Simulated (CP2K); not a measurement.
**C2H6AlCl (SMILES C[CH2][AlH][Cl]) at MNDOD**

What is the energy difference between two shapes of C2H6AlCl at MNDOD? 

The results are computed with CP2K 2026.2.

1 further run of the same task is left out (set aside as unsound or not needed).

**1. The structure to begin with**

C2H6AlCl has 10 atoms, charge 0, and is taken as a singlet. SMILES: `C[CH2][AlH][Cl]`. The shape comes from GFN2-xTB, which is rough for such elements, and wasn't checked as a minimum. This is one conformer, not always the lowest.

Bond lengths: C1–C2 1.541 Å, C2–Al3 2.006 Å, Al3–Cl4 2.025 Å, C1–H5 1.091 Å, C1–H6 1.090 Å, C1–H7 1.089 Å, C2–H8 1.097 Å, C2–H9 1.101 Å, Al3–H10 1.540 Å. Some angles: C1–C2–Al3 113.0°, C2–Al3–Cl4 124.8°, C1–C2–H8 109.2°, C1–C2–H9 107.7°, Al3–C2–H8 110.4°, Al3–C2–H9 111.1°, C2–C1–H5 110.7°, C2–C1–H6 111.2°, C2–C1–H7 110.7°, C2–Al3–H10 119.4°.

**2. Energy and gradient at MNDOD**

Input file job.inp:

```
&FORCE_EVAL
  METHOD QUICKSTEP
  &DFT
    &QS
      METHOD MNDOD
      EPS_DEFAULT 1.0E-10
      &SE
        &COULOMB
          CUTOFF [angstrom] 50
          RC_RANGE [angstrom] 0
        &END COULOMB
        &EXCHANGE
          CUTOFF [angstrom] 50
          RC_RANGE [angstrom] 0
        &END EXCHANGE
      &END SE
    &END QS
    # cluster boundary conditions
    &POISSON
      PERIODIC NONE
      POISSON_SOLVER ANALYTIC
    &END POISSON
    # SCF settings
    &SCF
      SCF_GUESS ATOMIC
      EPS_SCF 1.0E-06
      MAX_SCF 30
      &OT
        MINIMIZER CG
        PRECONDITIONER FULL_ALL
      &END OT
      &OUTER_SCF
        EPS_SCF 1.0E-06
        MAX_SCF 5
      &END OUTER_SCF
    &END SCF
    # extra output
    &PRINT
      &MOMENTS
        PERIODIC F
        REFERENCE COM
        MAX_MOMENT 1
      &END MOMENTS
      &MO_CUBES
        NLUMO 5
        NHOMO -1
        WRITE_CUBE F
      &END MO_CUBES
      &HIRSHFELD OFF
      &END HIRSHFELD
    &END PRINT
  &END DFT
  # atoms, cell and kinds
  &SUBSYS
    # box in angstrom
    &CELL
      ABC 20.5 19.1 20.2
      PERIODIC NONE
    &END CELL
    &COORD
      C      8.729020    10.170140    10.872890
      C      9.760430     9.133970    11.358740
      Al    10.969180     8.486270     9.895340
      Cl    10.364810     8.014160     8.021510
      H      8.162980     9.783180    10.024840
      H      8.022000    10.423620    11.663050
      H      9.224160    11.085840    10.551790
      H     10.348490     9.566050    12.178490
      H      9.207120     8.298830    11.814730
      H     12.478000     8.340230    10.168730
    &END COORD
  &END SUBSYS
  &PRINT
    &FORCES ON
    &END FORCES
  &END PRINT
&END FORCE_EVAL

&GLOBAL
  PROJECT_NAME job
  RUN_TYPE ENERGY_FORCE
  PRINT_LEVEL MEDIUM
&END GLOBAL
```

Launch:

```bash
OMP_NUM_THREADS=1 cp2k.psmp -i job.inp > job.out 2>&1
```

The program printed:

```text
CP2K| version string:                                       CP2K version 2026.2
[...]
 GLOBAL| Method name                                                        CP2K
[...]
 GLOBAL| Run type                                                   ENERGY_FORCE
[...]
                             - Atoms:                                         10
[...]
                             - Spherical basis functions:                     32
[...]
 Number of electrons:                                                         24
[...]
     1 OT CG       0.15E+00    0.0     0.27233413       -19.6516915365 -1.97E+01
[...]
     4 OT CG       0.30E+00    0.0     0.00000078       -24.1621730828 -4.71E-10
  *** SCF run converged in     4 steps ***
  Core-core repulsion energy [eV]:                           1255.00573489440944
  Core Hamiltonian energy [eV]:                             -1022.39600460717168
  Two-electron integral energy [eV]:                        -1780.19179370435472
  Electronic energy [eV]:                                   -1912.49190145934881
  Total energy [eV]:                                         -657.48616656493959
  Atomic reference energy [eV]:                               654.27839003829286
  Heat of formation [kcal/mol]:                               -73.97308988765380
[...]
 SE_DIPOLE| Moment [Debye]          1.00048232      -0.18010993      -0.16999347
 SE_DIPOLE| Derivative [a.u.]       0.00000000       0.00000000       0.00000000
 *** WARNING in qs_scf_post_se.F:140 :: Printing of MO cube files not ***
 *** implemented for Semi-Empirical method.                           ***
 ENERGY| Total FORCE_EVAL ( QS ) energy [hartree]            -24.162173082849598
 FORCES| Atomic forces [hartree/bohr]
 FORCES|   Atom     x               y               z               |f|
 FORCES|      1  1.70149159E-02 -1.54157741E-02  2.12435608E-03   2.30578911E-02
 FORCES|      2  7.09537705E-03 -1.35088642E-03 -2.87657415E-02   2.96586776E-02
 FORCES|      3  2.10504045E-02  1.25753334E-02  4.71846092E-02   5.31756136E-02
 FORCES|      4 -1.02771419E-02 -6.18205636E-03 -2.43416824E-02   2.71358613E-02
 FORCES|      5 -1.20210589E-02 -5.46385262E-03 -1.39561219E-02   1.92128312E-02
 FORCES|      6 -1.02155964E-02  4.11349118E-03  1.16843614E-02   1.60562611E-02
 FORCES|      7  7.54247963E-03  1.75270882E-02 -5.08615061E-03   1.97473226E-02
 FORCES|      8  1.25619141E-02  6.79250872E-03  1.03785130E-02   1.76537076E-02
 FORCES|      9 -5.09780412E-03 -1.57682059E-02  3.09153341E-03   1.68576838E-02
 FORCES|     10 -2.76534898E-02  3.17235388E-03 -2.31367664E-03   2.79308508E-02
 FORCES| Sum     2.84494650E-16  2.70616862E-16 -1.45716772E-16
 FORCES| Total atomic force                                       4.18812690E-16
[...]
```

Wall time 1.1 s (1 thread of Intel Xeon 6975P-C (Granite Rapids), shared host); peak memory 0.18 GiB.

**3. The distorted shape, same level**

Input file calc.inp:

```
&FORCE_EVAL
  METHOD QUICKSTEP
  &DFT
    &QS
      METHOD MNDOD
      EPS_DEFAULT 1.0E-10
      &SE
        &COULOMB
          CUTOFF [angstrom] 50
          RC_RANGE [angstrom] 0
        &END COULOMB
        &EXCHANGE
          CUTOFF [angstrom] 50
          RC_RANGE [angstrom] 0
        &END EXCHANGE
      &END SE
    &END QS
    &POISSON
      PERIODIC NONE
      POISSON_SOLVER ANALYTIC
    &END POISSON
    &SCF
      SCF_GUESS ATOMIC
      EPS_SCF 1.0E-06
      MAX_SCF 30
      &OT
        MINIMIZER CG
        PRECONDITIONER FULL_ALL
      &END OT
      &OUTER_SCF
        EPS_SCF 1.0E-06
        MAX_SCF 5
      &END OUTER_SCF
    &END SCF
    &PRINT
      &MOMENTS
        PERIODIC F
        REFERENCE COM
        MAX_MOMENT 1
      &END MOMENTS
      &MO_CUBES
        NLUMO 5
        NHOMO -1
        WRITE_CUBE F
      &END MO_CUBES
      &HIRSHFELD OFF
      &END HIRSHFELD
    &END PRINT
  &END DFT
  &SUBSYS
    &CELL
      ABC 20.5 19.1 20.1
      PERIODIC NONE
    &END CELL
    &COORD
      C      8.710292    10.149138    10.853504
      C      9.771378     9.108746    11.361470
      Al    10.961009     8.476251     9.855855
      Cl    10.365085     8.020426     7.981226
      H      8.173097     9.813278     9.950882
      H      8.018950    10.443648    11.580182
      H      9.248375    11.079574    10.535715
      H     10.326482     9.558660    12.118774
      H      9.238294     8.304664    11.747004
      H     12.481050     8.335164    10.106403
    &END COORD
  &END SUBSYS
  &PRINT
    &FORCES ON
    &END FORCES
  &END PRINT
&END FORCE_EVAL

&GLOBAL
  PROJECT_NAME calc
  RUN_TYPE ENERGY_FORCE
  PRINT_LEVEL MEDIUM
&END GLOBAL
```

Launch:

```bash
OMP_NUM_THREADS=1 cp2k.psmp -i calc.inp -o calc.out
```

The program printed:

```text
CP2K| version string:                                       CP2K version 2026.2
[...]
 GLOBAL| Method name                                                        CP2K
[...]
 GLOBAL| Run type                                                   ENERGY_FORCE
[...]
                             - Atoms:                                         10
[...]
                             - Spherical basis functions:                     32
[...]
 Number of electrons:                                                         24
[...]
     1 OT CG       0.15E+00    0.0     0.27335990       -19.6135236155 -1.96E+01
[...]
     4 OT CG       0.34E+00    0.0     0.00000042       -24.1484829741 -1.48E-10
  *** SCF run converged in     4 steps ***
  Core-core repulsion energy [eV]:                           1256.30343773717436
  Core Hamiltonian energy [eV]:                             -1022.99638162548479
  Two-electron integral energy [eV]:                        -1780.84139174547681
  Electronic energy [eV]:                                   -1913.41707749822308
  Total energy [eV]:                                         -657.11363976104872
  Atomic reference energy [eV]:                               654.27839003829286
  Heat of formation [kcal/mol]:                               -65.38241702722802
[...]
 SE_DIPOLE| Moment [Debye]          1.11282751      -0.10319333      -0.19041508
 SE_DIPOLE| Derivative [a.u.]       0.00000000       0.00000000       0.00000000
 *** WARNING in qs_scf_post_se.F:140 :: Printing of MO cube files not ***
 *** implemented for Semi-Empirical method.                           ***
 ENERGY| Total FORCE_EVAL ( QS ) energy [hartree]            -24.148482974084132
 FORCES| Atomic forces [hartree/bohr]
 FORCES|   Atom     x               y               z               |f|
 FORCES|      1  5.77270509E-02 -9.37203655E-03 -3.55827155E-02   6.84571188E-02
 FORCES|      2 -8.17473780E-03  2.70554691E-02 -9.20353301E-02   9.62773428E-02
 FORCES|      3  2.40048822E-02  1.42866164E-02  4.96461327E-02   5.69656060E-02
 FORCES|      4 -1.16882001E-02 -6.47981378E-03 -2.62067352E-02   2.94175964E-02
 FORCES|      5 -6.36588763E-03 -7.19026780E-03 -4.27552267E-03   1.05121154E-02
 FORCES|      6 -3.38475060E-02  8.66735915E-03  3.79063780E-02   5.15525971E-02
 FORCES|      7 -1.48759511E-04  8.36736608E-04  6.21174205E-04   1.05267038E-03
 FORCES|      8  3.71091411E-02  2.44009561E-02  4.54765667E-02   6.35658173E-02
 FORCES|      9 -2.98324717E-02 -5.53663792E-02  2.60162228E-02   6.80606801E-02
 FORCES|     10 -2.87835115E-02  3.16135997E-03 -1.56617087E-03   2.89989245E-02
 FORCES| Sum     1.94289029E-16 -3.53883589E-16  9.71445147E-17
 FORCES| Total atomic force                                       4.15233523E-16
[...]
```

Run time: 1.2 s. Hardware: 1 thread of Intel Xeon 6975P-C (Granite Rapids), shared host; peak memory 0.19 GiB.

**4. Results**

Level: MNDOD.

| quantity | value |
| --- | --- |
| first shape: total energy | -24.16217 Eh |
| first shape: dipole moment | 1.03 D |
| first shape: heat of formation at this unrelaxed shape | -74.0 kcal/mol |
| first shape: largest force on an atom | 2.734 eV/Å |
| distorted shape: total energy | -24.14848 Eh |
| distorted shape: dipole moment | 1.13 D |
| distorted shape: heat of formation at this unrelaxed shape | -65.4 kcal/mol |
| distorted shape: largest force on an atom | 4.951 eV/Å |
| energy change with the atoms displaced | 0.373 eV |

**Reading.** With the atoms displaced the energy rises by 0.37 eV (35.9 kJ/mol). The first shape isn't relaxed at this level, so the change isn't measured from a minimum. The largest force (first shape) is 2.73 eV/Å: the shape isn't a stationary point for this species at this level.
